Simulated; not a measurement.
# SiPH₃SClF: an energy map over angle S4–Si2–P3 and dihedral S4–Si2–P3–H6

How does the energy of ClFH3PSSi, SMILES F[Si](P)(S)Cl change over two coordinates at once? A grid of runs gives the map.

Program: an electronic-structure code. Level of theory: RKS BHLYP-D4/def2-SVP. These are calculated values, not measurements.

**1. The system as given**

SMILES `F[Si](P)(S)Cl`, 8 atoms, charge 0, spin multiplicity 1.

Atoms are counted from 1 here; the program's logs count them from 0.

Bond lengths: F1–Si2 1.636 Å, Si2–P3 2.255 Å, Si2–S4 2.140 Å, Si2–Cl5 2.078 Å, P3–H6 1.440 Å, P3–H7 1.441 Å, S4–H8 1.363 Å. Angles: F1–Si2–P3 107.5°, F1–Si2–S4 111.5°, F1–Si2–Cl5 105.2°, P3–Si2–S4 107.2°, P3–Si2–Cl5 115.8°, S4–Si2–Cl5 109.7°, Si2–P3–H6 91.4°, Si2–P3–H7 91.6°, H6–P3–H7 93.1°, Si2–S4–H8 93.4°.

As a file:

```xyz
8

F    -0.6366   -1.1842    1.5265
Si   -0.0053   -0.4132    0.2284
P    -1.1326    1.5236   -0.0261
S    -0.2796   -1.5453   -1.5662
Cl    2.0241   -0.2297    0.6382
H    -0.0389    2.1039   -0.7619
H    -0.6483    2.0195    1.2374
H     0.8094   -2.3317   -1.3322
```

This geometry comes from a loose relaxation at PBE in a small basis, which is not shown.

**2. Relaxing the molecule**

input.yaml

```yaml
crystal:
  periodic: [false, false, false]
  atoms:
    - { symbol: F, position_ang: [-0.636557, -1.18415, 1.526495] }
    - { symbol: Si, position_ang: [-0.005349, -0.413152, 0.228425] }
    - { symbol: P, position_ang: [-1.132571, 1.523596, -0.026052] }
    - { symbol: S, position_ang: [-0.279646, -1.545315, -1.566151] }
    - { symbol: Cl, position_ang: [2.024066, -0.229697, 0.638226] }
    - { symbol: H, position_ang: [-0.038878, 2.103897, -0.761901] }
    - { symbol: H, position_ang: [-0.648257, 2.019522, 1.237381] }
    - { symbol: H, position_ang: [0.809393, -2.331701, -1.332223] }
basis:
  gaussian: { orbitals: def2-SVP }
hamiltonian:
  xc: { name: BHLYP }
  dispersion: d4
output:
  forces: true
relax:
  f_tol: 0.003
  max_steps: 120
```

Run with:

```bash
> dft run input.yaml --threads 1 --pin off --max-ram 2560MiB --backend cpu --events-out ev --progress --plain --runs-dir out
```

The log of the run, shortened:

```text
Warning: RAYON_NUM_THREADS=1 ignored (pool sized by the plan → 1); use --threads N
[...]
Functional definition: BHLYP
[...]
994 factors; integrals over basis functions are off by at most 2.4e-4 eV
[...]
mean field -43278.07936027 eV, -1590.4400815540 hartree, gradient 3.2e-5 eV, S^2 0.000000; 0 other end points of the search recorded, 0 dependent functions left out
[...]
reference -43278.07951877 eV, -1590.4400873791 hartree; 37, 37 occupied and 64, 64 virtual orbitals, 994 factors
relax step   1: F+E_penalty+E_count = -43278.48581488 eV  Δ(F+E_penalty+E_count) = +0.000e0 eV  max|allowed force component| = 8.622e-1 eV/Å  Δτ_max = 0.0000 Å  (24 SCF iters, accepted)
[...]
relax step   7: F+E_penalty+E_count = -43278.53716979 eV  Δ(F+E_penalty+E_count) = -1.982e-5 eV  max|allowed force component| = 6.116e-3 eV/Å  Δτ_max = 0.0044 Å  (22 SCF iters, accepted)
[...]
relax step   8: F+E_penalty+E_count = -43278.53717294 eV  Δ(F+E_penalty+E_count) = -3.148e-6 eV  max|allowed force component| = 1.901e-3 eV/Å  Δτ_max = 0.0019 Å  (19 SCF iters, accepted)
994 factors; integrals over basis functions are off by at most 2.3e-4 eV
[...]
mean field -43278.12793592 eV, -1590.4418666762 hartree, gradient 4.8e-5 eV, S^2 0.000000; 1 other end points of the search recorded, 0 dependent functions left out
[...]
reference -43278.12809461 eV, -1590.4418725079 hartree; 37, 37 occupied and 64, 64 virtual orbitals, 994 factors
Total energy: -43278.53733163 eV, -1590.4569116911 hartree
Atom 0 at    -0.623280    -1.176858     1.490859 Å, force     0.001092    -0.000308     0.000416 eV/Å
Atom 1 at     0.004484    -0.411583     0.222366 Å, force    -0.001179     0.001901    -0.000402 eV/Å
Atom 2 at    -1.103288     1.515661    -0.008677 Å, force     0.000955    -0.001892    -0.000406 eV/Å
Atom 3 at    -0.253411    -1.534492    -1.554396 Å, force     0.000213    -0.000212    -0.000511 eV/Å
Atom 4 at     2.007246    -0.227003     0.648042 Å, force    -0.000962    -0.000175     0.000450 eV/Å
Atom 5 at    -0.068317     2.115626    -0.765539 Å, force    -0.000032     0.000220     0.000285 eV/Å
Atom 6 at    -0.652047     2.019675     1.235422 Å, force     0.000322     0.000176    -0.000021 eV/Å
Atom 7 at     0.780816    -2.358026    -1.323878 Å, force    -0.000407     0.000290     0.000189 eV/Å
Dipole moment:     0.164625     0.147363    -0.127380 e Å
```

Wall time 47 s (1 thread of Arm Neoverse V2, shared host); peak memory 0.25 GiB.

Energy and force along the way:

| step | energy from step 1 (eV) | largest force component (eV/Å) |
| --- | --- | --- |
| 1 | 0.0000 | 0.8622 |
| 2 | -0.0311 | 0.4784 |
| 3 | -0.0490 | 0.2490 |
| 4 | -0.0509 | 0.0792 |
| 5 | -0.0512 | 0.0142 |
| 6 | -0.0513 | 0.0091 |
| 7 | -0.0514 | 0.0061 |
| 8 | -0.0514 | 0.0019 |

Bond lengths before and after, largest changes first:

| bond | before (Å) | after (Å) | change (Å) |
| --- | --- | --- | --- |
| F1–Si2 | 1.636 | 1.609 | -0.027 |
| P3–H7 | 1.441 | 1.416 | -0.025 |
| P3–H6 | 1.440 | 1.416 | -0.025 |
| Si2–Cl5 | 2.078 | 2.056 | -0.023 |
| Si2–S4 | 2.140 | 2.118 | -0.022 |
| S4–H8 | 1.363 | 1.342 | -0.021 |
| Si2–P3 | 2.255 | 2.235 | -0.020 |

**3. Plan of the scan**

First coordinate, angle S4–Si2–P3: 9 values from 83.1 to 133.1 °. Second coordinate, dihedral S4–Si2–P3–H6: 10 values from −180 to 144 °, periodic.

Nothing else is relaxed (all other coordinates rigid). Energies count from the relaxed molecule at the same level. Points are written as (first, second).

Of the runs on the grid, 3 are shown in the steps below; the others differ only in the two coordinates.

**4. Grid point (108.1°, −72°)**

input.yaml

```yaml
crystal:
  periodic: [false, false, false]
  atoms:
    - { symbol: F, position_ang: [-0.62328, -1.176858, 1.490859] }
    - { symbol: Si, position_ang: [0.004484, -0.411583, 0.222366] }
    - { symbol: P, position_ang: [-1.103288, 1.515661, -0.008677] }
    - { symbol: S, position_ang: [-0.252774, -1.535326, -1.553961] }
    - { symbol: Cl, position_ang: [2.007246, -0.227003, 0.648042] }
    - { symbol: H, position_ang: [-0.170401, 2.036342, -0.937427] }
    - { symbol: H, position_ang: [-0.487045, 2.101155, 1.123963] }
    - { symbol: H, position_ang: [0.781572, -2.358543, -1.322846] }
basis:
  gaussian: { orbitals: def2-SVP }
hamiltonian:
  xc: { name: BHLYP }
  dispersion: d4
output:
  forces: true
```

Run with:

```bash
> dft run input.yaml --threads 1 --pin off --max-ram 2560MiB --backend cpu --events-out ev --progress --plain --runs-dir out
```

The log of the run, shortened:

```text
Warning: RAYON_NUM_THREADS=1 ignored (pool sized by the plan → 1); use --threads N
[...]
Functional definition: BHLYP
[...]
928 factors; integrals over basis functions are off by at most 9.4e-4 eV
[...]
mean field -43278.12472149 eV, -1590.4417485481 hartree, gradient 2.4e-5 eV, S^2 0.000000; 0 other end points of the search recorded, 0 dependent functions left out
[...]
reference -43278.12488133 eV, -1590.4417544224 hartree; 37, 37 occupied and 64, 64 virtual orbitals, 928 factors
Total energy: -43278.53445980 eV, -1590.4568061533 hartree
Atom 0 at    -0.623280    -1.176858     1.490859 Å, force     0.017020     0.006151     0.004281 eV/Å
Atom 1 at     0.004484    -0.411583     0.222366 Å, force    -0.003178     0.002329    -0.007700 eV/Å
Atom 2 at    -1.103288     1.515661    -0.008677 Å, force    -0.001862    -0.000098    -0.000679 eV/Å
Atom 3 at    -0.252774    -1.535326    -1.553961 Å, force    -0.006289    -0.014270    -0.013777 eV/Å
Atom 4 at     2.007246    -0.227003     0.648042 Å, force    -0.004343     0.000636     0.002221 eV/Å
Atom 5 at    -0.170401     2.036342    -0.937427 Å, force     0.015673     0.000147     0.010676 eV/Å
Atom 6 at    -0.487045     2.101155     1.123963 Å, force    -0.013507     0.003317     0.001290 eV/Å
Atom 7 at     0.781572    -2.358543    -1.322846 Å, force    -0.003514     0.001787     0.003688 eV/Å
Dipole moment:     0.170872     0.148670    -0.147360 e Å
```

It took 4.9 s on 1 thread of Arm Neoverse V2, shared host; peak memory 0.22 GiB.

That is 0.28 kJ/mol from the zero.

**5. The run at (95.6°, 144°)**

input.yaml

```yaml
crystal:
  periodic: [false, false, false]
  atoms:
    - { symbol: F, position_ang: [-0.62328, -1.176858, 1.490859] }
    - { symbol: Si, position_ang: [0.004484, -0.411583, 0.222366] }
    - { symbol: P, position_ang: [-1.103288, 1.515661, -0.008677] }
    - { symbol: S, position_ang: [-0.503885, -1.172368, -1.687368] }
    - { symbol: Cl, position_ang: [2.007246, -0.227003, 0.648042] }
    - { symbol: H, position_ang: [-1.492972, 1.550572, 1.351797] }
    - { symbol: H, position_ang: [-2.285358, 0.877906, -0.457467] }
    - { symbol: H, position_ang: [0.46614, -2.099548, -1.706324] }
basis:
  gaussian: { orbitals: def2-SVP }
hamiltonian:
  xc: { name: BHLYP }
  dispersion: d4
output:
  forces: true
```

Run with:

```bash
> dft run input.yaml --threads 1 --pin off --max-ram 2560MiB --backend cpu --events-out ev --progress --plain --runs-dir out
```

The log of the run, shortened:

```text
Warning: RAYON_NUM_THREADS=1 ignored (pool sized by the plan → 1); use --threads N
[...]
Functional definition: BHLYP
[...]
929 factors; integrals over basis functions are off by at most 1.1e-3 eV
[...]
mean field -43277.90693475 eV, -1590.4337450330 hartree, gradient 2.8e-5 eV, S^2 0.000000; 0 other end points of the search recorded, 0 dependent functions left out
[...]
reference -43277.90709566 eV, -1590.4337509465 hartree; 37, 37 occupied and 64, 64 virtual orbitals, 929 factors
Total energy: -43278.31965310 eV, -1590.4489121528 hartree
Atom 0 at    -0.623280    -1.176858     1.490859 Å, force     0.188376    -0.419515    -0.137313 eV/Å
Atom 1 at     0.004484    -0.411583     0.222366 Å, force    -0.663538     0.825598    -0.059388 eV/Å
Atom 2 at    -1.103288     1.515661    -0.008677 Å, force     0.225201     0.539071     0.345890 eV/Å
Atom 3 at    -0.503885    -1.172368    -1.687368 Å, force     0.586871    -0.630760     0.243755 eV/Å
Atom 4 at     2.007246    -0.227003     0.648042 Å, force    -0.285452    -0.136584    -0.229418 eV/Å
Atom 5 at    -1.492972     1.550572     1.351797 Å, force    -0.071597     0.099404    -0.001345 eV/Å
Atom 6 at    -2.285358     0.877906    -0.457467 Å, force     0.059185    -0.129369     0.053765 eV/Å
Atom 7 at     0.466140    -2.099548    -1.706324 Å, force    -0.039046    -0.147845    -0.215948 eV/Å
Dipole moment:     0.024985    -0.145226    -0.127634 e Å
```

Run time: 5 s. Hardware: 1 thread of Arm Neoverse V2, shared host; peak memory 0.22 GiB.

Energy on the map's scale: 21 kJ/mol.

**6. Grid point (83.1°, −108°)**

input.yaml

```yaml
crystal:
  periodic: [false, false, false]
  atoms:
    - { symbol: F, position_ang: [-0.62328, -1.176858, 1.490859] }
    - { symbol: Si, position_ang: [0.004484, -0.411583, 0.222366] }
    - { symbol: P, position_ang: [-1.103288, 1.515661, -0.008677] }
    - { symbol: S, position_ang: [-0.730896, -0.773344, -1.730238] }
    - { symbol: Cl, position_ang: [2.007246, -0.227003, 0.648042] }
    - { symbol: H, position_ang: [0.082728, 2.277781, -0.137132] }
    - { symbol: H, position_ang: [-1.222211, 1.710353, 1.388958] }
    - { symbol: H, position_ang: [0.144667, -1.752321, -2.005855] }
basis:
  gaussian: { orbitals: def2-SVP }
hamiltonian:
  xc: { name: BHLYP }
  dispersion: d4
output:
  forces: true
```

Run with:

```bash
> dft run input.yaml --threads 1 --pin off --max-ram 2560MiB --backend cpu --events-out ev --progress --plain --runs-dir out
```

The log of the run, shortened:

```text
Warning: RAYON_NUM_THREADS=1 ignored (pool sized by the plan → 1); use --threads N
[...]
Functional definition: BHLYP
[...]
929 factors; integrals over basis functions are off by at most 1.2e-3 eV
[...]
mean field -43277.36149430 eV, -1590.4137004665 hartree, gradient 4.7e-5 eV, S^2 0.000000; 0 other end points of the search recorded, 0 dependent functions left out
[...]
reference -43277.36165241 eV, -1590.4137062768 hartree; 37, 37 occupied and 64, 64 virtual orbitals, 929 factors
Total energy: -43277.77930897 eV, -1590.4290548722 hartree
Atom 0 at    -0.623280    -1.176858     1.490859 Å, force     0.142892    -0.524459    -0.366454 eV/Å
Atom 1 at     0.004484    -0.411583     0.222366 Å, force    -0.948898     1.733246     0.002046 eV/Å
Atom 2 at    -1.103288     1.515661    -0.008677 Å, force     0.122219     0.581427     1.175621 eV/Å
Atom 3 at    -0.730896    -0.773344    -1.730238 Å, force     1.166421    -1.525381     0.062782 eV/Å
Atom 4 at     2.007246    -0.227003     0.648042 Å, force    -0.203670    -0.400513    -0.370992 eV/Å
Atom 5 at     0.082728     2.277781    -0.137132 Å, force    -0.041889     0.116874    -0.045605 eV/Å
Atom 6 at    -1.222211     1.710353     1.388958 Å, force    -0.102560     0.365669     0.063613 eV/Å
Atom 7 at     0.144667    -1.752321    -2.005855 Å, force    -0.134515    -0.346864    -0.521011 eV/Å
Dipole moment:     0.234833    -0.104868    -0.171417 e Å
```

Wall time 5.2 s (1 thread of Arm Neoverse V2, shared host); peak memory 0.22 GiB.

Energy on the map's scale: 73 kJ/mol.

**7. All points together**

90 points were computed. Energies in kJ/mol, from the relaxed molecule at the same level:

| dihedral S4–Si2–P3–H6 (°) ↓, angle S4–Si2–P3 (°) → | 83.1 | 89.3 | 95.6 | 101.8 | 108.1 | 114.3 | 120.6 | 126.8 | 133.1 |
| --- | --- | --- | --- | --- | --- | --- | --- | --- | --- |
| 144 | 80 | 44 | 21 | 8 | 4 | 7 | 18 | 37 | 65 |
| 108 | 101 | 56 | 27 | 12 | 6 | 8 | 18 | 36 | 63 |
| 72 | 111 | 62 | 30 | 13 | 5 | 5 | 14 | 31 | 57 |
| 36 | 104 | 58 | 28 | 11 | 4 | 4 | 13 | 30 | 56 |
| 0 | 113 | 63 | 32 | 15 | 7 | 8 | 18 | 35 | 61 |
| −36 | 97 | 54 | 26 | 11 | 5 | 8 | 18 | 36 | 64 |
| −72 | 72 | 38 | 16 | 4 | 0 | 4 | 15 | 34 | 62 |
| −108 | 73 | 40 | 18 | 6 | 2 | 6 | 17 | 35 | 63 |
| −144 | 83 | 47 | 24 | 11 | 6 | 9 | 19 | 38 | 65 |
| −180 | 81 | 46 | 22 | 9 | 5 | 8 | 19 | 37 | 65 |

The dipole moment (D) at each point:

```csv
"dihedral S4–Si2–P3–H6 (°) ↓, angle S4–Si2–P3 (°) →",83.1,89.3,95.6,101.8,108.1,114.3,120.6,126.8,133.1
144,1.62,1.28,0.94,0.63,0.48,0.65,0.99,1.38,1.80
108,1.71,1.49,1.24,1.03,0.92,1.00,1.26,1.61,2.02
72,2.08,1.86,1.61,1.39,1.27,1.32,1.53,1.85,2.25
36,2.28,2.06,1.82,1.62,1.50,1.53,1.71,2.00,2.37
0,2.30,2.11,1.89,1.71,1.62,1.64,1.80,2.06,2.40
−36,2.20,1.97,1.76,1.60,1.54,1.59,1.75,2.00,2.32
−72,1.82,1.61,1.43,1.32,1.30,1.39,1.59,1.85,2.18
−108,1.48,1.28,1.08,0.96,0.96,1.09,1.34,1.65,2.00
−144,1.25,1.00,0.74,0.54,0.53,0.75,1.08,1.44,1.83
−180,1.35,1.02,0.66,0.32,0.20,0.53,0.93,1.33,1.74
```

Energy (kJ/mol) at eleven even steps along the easiest path on the interpolated surface, from its minimum near (108.1°, −72°): 0, 1, 2, 3, 5, 6, 6, 6, 5, 4, 4.

**8. Summary of results**

| quantity | value |
| --- | --- |
| lowest point | (108.1°, −72°), 0.28 kJ/mol |
| highest computed point | (83.1°, 0°), 113 kJ/mol above the lowest |
| dipole moment (D) | 0.20 at (108.1°, −180°) to 2.40 at (133.1°, 0°); 1.30 at the lowest point |
| time for the whole task | 9.2 min on 1 thread, shared host |

What this shows: The lowest computed point is at (108.1°, −72°), 0.28 kJ/mol from the relaxed molecule at the same level. There are further wells near (108.1°, 36°) (3.4 kJ/mol above the lowest at that grid point); (108.1°, 144°) (3.7 kJ/mol above the lowest at that grid point). The highest computed point, (83.1°, 0°), lies 113 kJ/mol above the lowest. On the interpolated surface the easiest way out of the lowest well to the well at (108.1°, 144°) passes a barrier of about 5.9 kJ/mol. Round the minimum the two coordinates are nearly uncoupled. Between some neighbouring points the energy changes steeply; a change of electronic state there was not ruled out.
